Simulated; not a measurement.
# A bilayer of two SiSeS sheets of the 1H type, the upper one turned by 180 degrees about the normal: a line through a two-coordinate scan

Program: an electronic-structure code. Level of theory: DFT PBE+D3(BJ), scalar-relativistic, plane waves, PAW. These are calculated values, not measurements.

### 1 Starting point

The structure is trigonal, space group P3m1 (No. 156). Conventional cell: a = 3.301 Å, b = 3.301 Å, c = 23.622 Å, α = 90.00°, β = 90.00°, γ = 120.00°. Si (site symmetry 3m) is surrounded by 3 S at 2.38 Å and 3 Se at 2.51 Å. Around S (site symmetry 3m) lie 3 Si at 2.38 Å. Se (site symmetry 3m) is surrounded by 3 Si at 2.51 Å.

Structure file:

```
Si S Se
1.0
     3.30100    0.00000    0.00000
    -1.65050    2.85875    0.00000
     0.00000    0.00000   23.62243
Si S Se
2 2 2
Direct
  0.00000 0.00000 0.25981
  0.66667 0.33333 0.54476
  0.33333 0.66667 0.32009
  0.33333 0.66667 0.60504
  0.33333 0.66667 0.19050
  0.33333 0.66667 0.47545
```

This is the start of the line's first point, built on a substrate relaxed beforehand with the same method.

### 2 Plan of the line

Atoms count from 1 in the order of the input.

The upper layer of a bilayer is slid along a line and lifted, both layers rigid.

First coordinate, slide of the upper layer along the long diagonal of the hexagonal surface cell, from Se6 above S2: 9 values from 0.00 to 5.08 Å, periodic. Second coordinate, distance between the facing planes of atoms: 6 values from 2.87 to 4.67 Å.

Nothing else is relaxed. Energies count from the two layers apart. Points are written as (first, second).

### 3 The run at (0.00 Å, 3.67 Å)

The cell repeats along c, and a dipole correction in the vacuum removes the field between the copies.

The input, input.yaml:

```yaml
crystal:
  lattice:
    - [3.3009977352, 0.0, 0.0]
    - [-1.6504988676, 2.8587478966, 0.0]
    - [0.0, 0.0, 23.6224289082]
  atoms:
    - { symbol: Si, position: [0.0, 0.0, 0.2598145224] }
    - { symbol: S, position: [0.3333333333, 0.6666666667, 0.3200862402] }
    - { symbol: Se, position: [0.3333333333, 0.6666666667, 0.1904969221] }
    - { symbol: Si, position: [0.6666666667, 1.3333333333, 0.5447646636] }
    - { symbol: S, position: [0.3333333333, 0.6666666667, 0.6050363815] }
    - { symbol: Se, position: [0.3333333333, 0.6666666667, 0.4754470634] }
basis:
  ecutwfc: 420
kpoints:
  mp_grid: { grid: [12, 12, 1] }
hamiltonian:
  xc: pbe
  dispersion: d3bj
scf:
  occupations: { method: gaussian, width: 0.1 }
output:
  forces: true
  eigenvalues: true
efield:
  axis: 3
  dipole_correction: true
  ramp_width: 0.04
```

Launch:

```console
$ dft run input.yaml --threads 1 --pin off --max-ram 3072MiB --backend cpu --events-out ev --progress --plain --runs-dir out
```

**Question.** How long does this run take on 1 thread of AMD EPYC 9R45 (Zen 5), shared host, and how much memory does it need?

About 3 s, with a peak of 0.49 GiB.
